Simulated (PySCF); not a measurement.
# CH3CdF (SMILES [CH3][Cd][F]): levels of theory compared

Wanted: a comparison of 3 runs (HF/def2-SVP, B2PLYP/3-21G, PBE0/def2-SVP) of CH3CdF. The job is set up through a Python script.

Program for the calculation: PySCF 2.14.0.

### 1 The system as given

CH3CdF has 6 atoms, charge 0, and is taken as a singlet. SMILES: `[CH3][Cd][F]`. Geometry: relaxed at PBE0-D4/def2-TZVP.

Bond lengths: C1–Cd2 2.079 Å, Cd2–F3 1.947 Å, C1–H4 1.090 Å, C1–H5 1.090 Å, C1–H6 1.090 Å. Angles: C1–Cd2–F3 180.0°, Cd2–C1–H4 109.6°, Cd2–C1–H5 109.6°, Cd2–C1–H6 109.6°, H4–C1–H5 109.3°, H4–C1–H6 109.3°, H5–C1–H6 109.3°.

### 2 Energy and forces at HF/def2-SVP (core potential) (run 1)

File run.py:

```python
import pyscf.grad
from pyscf import gto, scf

system = gto.M(
    atom='''
C     -1.086026     0.981713    -0.538383
Cd     1.652754    -1.514993     0.766851
F      4.217302    -3.852585     1.988937
H     -2.585901    -0.067274    -1.482112
H     -1.880655     2.028054     1.047475
H     -0.238105     2.304143    -1.870073
''',
    verbose=4,
    ecp={'Cd': 'def2-svp'},
    basis='def2-svp',
    max_memory=1860,
    unit='bohr',
    spin=0,
    charge=0,
)

mf = scf.RHF(system)
mf.conv_tol = 1e-10
mf.kernel()
if not mf.converged:
    mf = mf.newton().run(mf.mo_coeff, mf.mo_occ)

e_tot = mf.e_tot
print(f'total energy: {e_tot:.8f} hartree')
grad = mf.Gradients().kernel()
mf.analyze()
```

On the command line:

```bash
OMP_NUM_THREADS=1 python run.py
```

Log:

```text
PySCF version 2.14.0

[... 65 lines left out ...]
total energy: -305.77106687 hartree
[... 24 lines left out ...]
MO #4   energy= -3.2066049065927   occ= 2
[... 9 lines left out ...]
MO #14  energy= -0.552392298175759 occ= 2
[... 9 lines left out ...]
MO #24  energy= 0.260231063098798  occ= 0
[... 9 lines left out ...]
MO #34  energy= 0.684717876608364  occ= 0
[... 9 lines left out ...]
MO #44  energy= 1.48978796420449   occ= 0
[... 9 lines left out ...]
MO #54  energy= 2.26901955407417   occ= 0
[... 9 lines left out ...]
MO #64  energy= 3.11794827481561   occ= 0
[... 9 lines left out ...]
MO #74  energy= 57.2319325531179   occ= 0
[... 83 lines left out ...]
Dipole moment(X, Y, Z, Debye): -2.17906,  1.98649, -1.03843
```

Run time: 3.3 s. Hardware: 1 thread of Arm Neoverse V2, shared host; peak memory 0.15 GiB.

### 3 A single-point energy at B2PLYP/3-21G (run 2)

File run.py:

```python
# [CH3][Cd][F]
from pyscf import gto, dft, mp

molecule = gto.Mole()
molecule.atom = '''
C     -1.086026     0.981713    -0.538383
Cd     1.652754    -1.514993     0.766851
F      4.217302    -3.852585     1.988937
H     -2.585901    -0.067274    -1.482112
H     -1.880655     2.028054     1.047475
H     -0.238105     2.304143    -1.870073
'''
molecule.charge = 0
molecule.unit = 'bohr'
molecule.spin = 0
molecule.basis = '3-21g'
molecule.max_memory = 1860
molecule.verbose = 3
molecule.build()

myscf = dft.RKS(molecule, xc='0.53*HF + 0.47*B88, 0.73*LYP')
myscf.conv_tol = 1e-10
myscf.grids.level = 5
myscf.kernel()
if not myscf.converged:
    myscf = myscf.newton().run(myscf.mo_coeff, myscf.mo_occ)

pt = mp.MP2(myscf, frozen=16).run()
e_tot = myscf.e_tot + 0.27 * pt.e_corr
print('PT2 part  %.8f' % (0.27 * pt.e_corr))
print('E(%s) = %.9f' % ('B2PLYP', e_tot))
dip = myscf.dip_moment()
pop, q = myscf.mulliken_pop()
```

On the command line:

```bash
OMP_NUM_THREADS=1 python run.py
```

Log:

```text
converged SCF energy = -5580.41077280492
E(RMP2) = -5580.82103877077  E_corr = -0.410265965848202
E(SCS-RMP2) = -5580.808104088  E_corr = -0.397331283074235
PT2 part  -0.11077181
E(B2PLYP) = -5580.521544616
Dipole moment(X, Y, Z, Debye): -1.76329,  1.60757, -0.84031
 ** Mulliken pop  **
pop of  0 C 1s            1.98694
pop of  0 C 2s            0.35354
pop of  0 C 3s            1.17636
pop of  0 C 2px           0.53455
pop of  0 C 2py           0.53614
pop of  0 C 2pz           0.54183
pop of  0 C 3px           0.61299
pop of  0 C 3py           0.60227
pop of  0 C 3pz           0.56368
pop of  1 Cd 1s           1.99995
pop of  1 Cd 2s           1.99988
pop of  1 Cd 3s           1.99783
pop of  1 Cd 4s           1.99933
pop of  1 Cd 5s           0.83498
pop of  1 Cd 6s           0.02163
pop of  1 Cd 2px          1.99978
pop of  1 Cd 2py          1.99978
pop of  1 Cd 2pz          1.99977
pop of  1 Cd 3px          1.99980
pop of  1 Cd 3py          1.99979
pop of  1 Cd 3pz          1.99976
pop of  1 Cd 4px          1.98778
pop of  1 Cd 4py          1.98706
pop of  1 Cd 4pz          1.98453
pop of  1 Cd 5px          0.18119
pop of  1 Cd 5py          0.16763
pop of  1 Cd 5pz          0.11932
pop of  1 Cd 6px          0.02728
pop of  1 Cd 6py          0.02613
pop of  1 Cd 6pz          0.02194
pop of  1 Cd 3dxy         1.97605
pop of  1 Cd 3dyz         1.97719
pop of  1 Cd 3dz^2        1.97719
pop of  1 Cd 3dxz         1.97711
pop of  1 Cd 3dx2-y2      1.97749
pop of  1 Cd 4dxy         1.36400
pop of  1 Cd 4dyz         1.38780
pop of  1 Cd 4dz^2        1.38735
pop of  1 Cd 4dxz         1.38656
pop of  1 Cd 4dx2-y2      1.39752
pop of  1 Cd 5dxy         0.61690
pop of  1 Cd 5dyz         0.62593
pop of  1 Cd 5dz^2        0.62648
pop of  1 Cd 5dxz         0.62484
pop of  1 Cd 5dx2-y2      0.62443
pop of  2 F 1s            1.98366
pop of  2 F 2s            0.44077
pop of  2 F 3s            1.53242
pop of  2 F 2px           0.80679
pop of  2 F 2py           0.81559
pop of  2 F 2pz           0.84702
pop of  2 F 3px           0.99892
pop of  2 F 3py           1.00799
pop of  2 F 3pz           1.04040
pop of  3 H 1s            0.46363
pop of  3 H 2s            0.31507
pop of  4 H 1s            0.46360
pop of  4 H 2s            0.31513
pop of  5 H 1s            0.46361
pop of  5 H 2s            0.31513
 ** Mulliken atomic charges  **
charge of    0C =     -0.90831
charge of    1Cd =      0.71804
charge of    2F =     -0.47356
charge of    3H =      0.22130
charge of    4H =      0.22127
charge of    5H =      0.22127
```

Run time: 10 s. Hardware: 1 thread of Arm Neoverse V2, shared host; peak memory 0.34 GiB.

### 4 Energy and forces at PBE0/def2-SVP (core potential) (run 3)

File input.py:

```python
# [CH3][Cd][F]
import pyscf.grad
from pyscf import gto, dft

molecule = gto.Mole()
molecule.atom = '''
C     -1.086026     0.981713    -0.538383
Cd     1.652754    -1.514993     0.766851
F      4.217302    -3.852585     1.988937
H     -2.585901    -0.067274    -1.482112
H     -1.880655     2.028054     1.047475
H     -0.238105     2.304143    -1.870073
'''
molecule.verbose = 4
molecule.ecp = {'Cd': 'def2-svp'}
molecule.max_memory = 1860
molecule.spin = 0
molecule.basis = 'def2-svp'
molecule.unit = 'bohr'
molecule.build()

mf = dft.RKS(molecule, xc='pbe0')
mf.grids.level = 5
mf.conv_tol = 1e-10
mf.kernel()
if not mf.converged:
    mf = mf.newton().run(mf.mo_coeff, mf.mo_occ)

energy = mf.e_tot
print(f'total energy: {energy:.8f} hartree')
grad = mf.Gradients().kernel()
mf.analyze()
```

On the command line:

```bash
OMP_NUM_THREADS=1 python input.py
```

Log:

```text
PySCF version 2.14.0

[... 78 lines left out ...]
total energy: -307.22678574 hartree
[... 25 lines left out ...]
MO #4   energy= -2.72145583374252  occ= 2
[... 9 lines left out ...]
MO #14  energy= -0.4150417381999   occ= 2
[... 9 lines left out ...]
MO #24  energy= 0.140426550535462  occ= 0
[... 9 lines left out ...]
MO #34  energy= 0.519999889006727  occ= 0
[... 9 lines left out ...]
MO #44  energy= 1.22690709743657   occ= 0
[... 9 lines left out ...]
MO #54  energy= 1.96977007916189   occ= 0
[... 9 lines left out ...]
MO #64  energy= 2.72149786148958   occ= 0
[... 9 lines left out ...]
MO #74  energy= 56.7228352357299   occ= 0
[... 83 lines left out ...]
Dipole moment(X, Y, Z, Debye): -2.09660,  1.91138, -0.99915
```

Wall time 17 s (1 thread of Arm Neoverse V2, shared host); peak memory 0.73 GiB.

### 5 The series

```tsv
run	level	task	core potential	energy (Eh)	dipole moment (D)	HOMO energy (eV)	LUMO energy (eV)	wall time
1	HF/def2-SVP (core potential)	gradient	def2-svp	-305.771067	3.13	-10.83	2.02	3.3 s
2	B2PLYP/3-21G	energy	–	-5580.521545	2.53	-8.69	0.21	10 s
3	PBE0/def2-SVP (core potential)	gradient	def2-svp	-307.226786	3.01	-8.35	-0.61	17 s
```

### 6 Summary of results

| quantity | value |
| --- | --- |
| run 3: total energy | -307.22679 Eh |
| run 3: dipole moment | 3.01 D |
| run 3: HOMO energy | -8.35 eV |
| run 3: LUMO energy | -0.61 eV |
| run 3: HOMO–LUMO gap | 7.75 eV |
| run 3: largest force on an atom | 0.321 eV/Å |

The dipole moment (its size) runs from 2.53 D (B2PLYP/3-21G) to 3.13 D (HF/def2-SVP). The two ends differ in method and basis and core potential. A double hybrid's value is that of its SCF part. The HOMO–LUMO gap runs from 7.75 eV (PBE0/def2-SVP) to 12.85 eV (HF/def2-SVP). Exact exchange widens orbital gaps. Totals of different functionals can't be ranked against each other. Some runs of one species differ in core potentials or relativity; totals across that change don't compare. In run 2 relativity is left out where basis or elements ask for it. All runs together took 30 s, the longest 17 s.
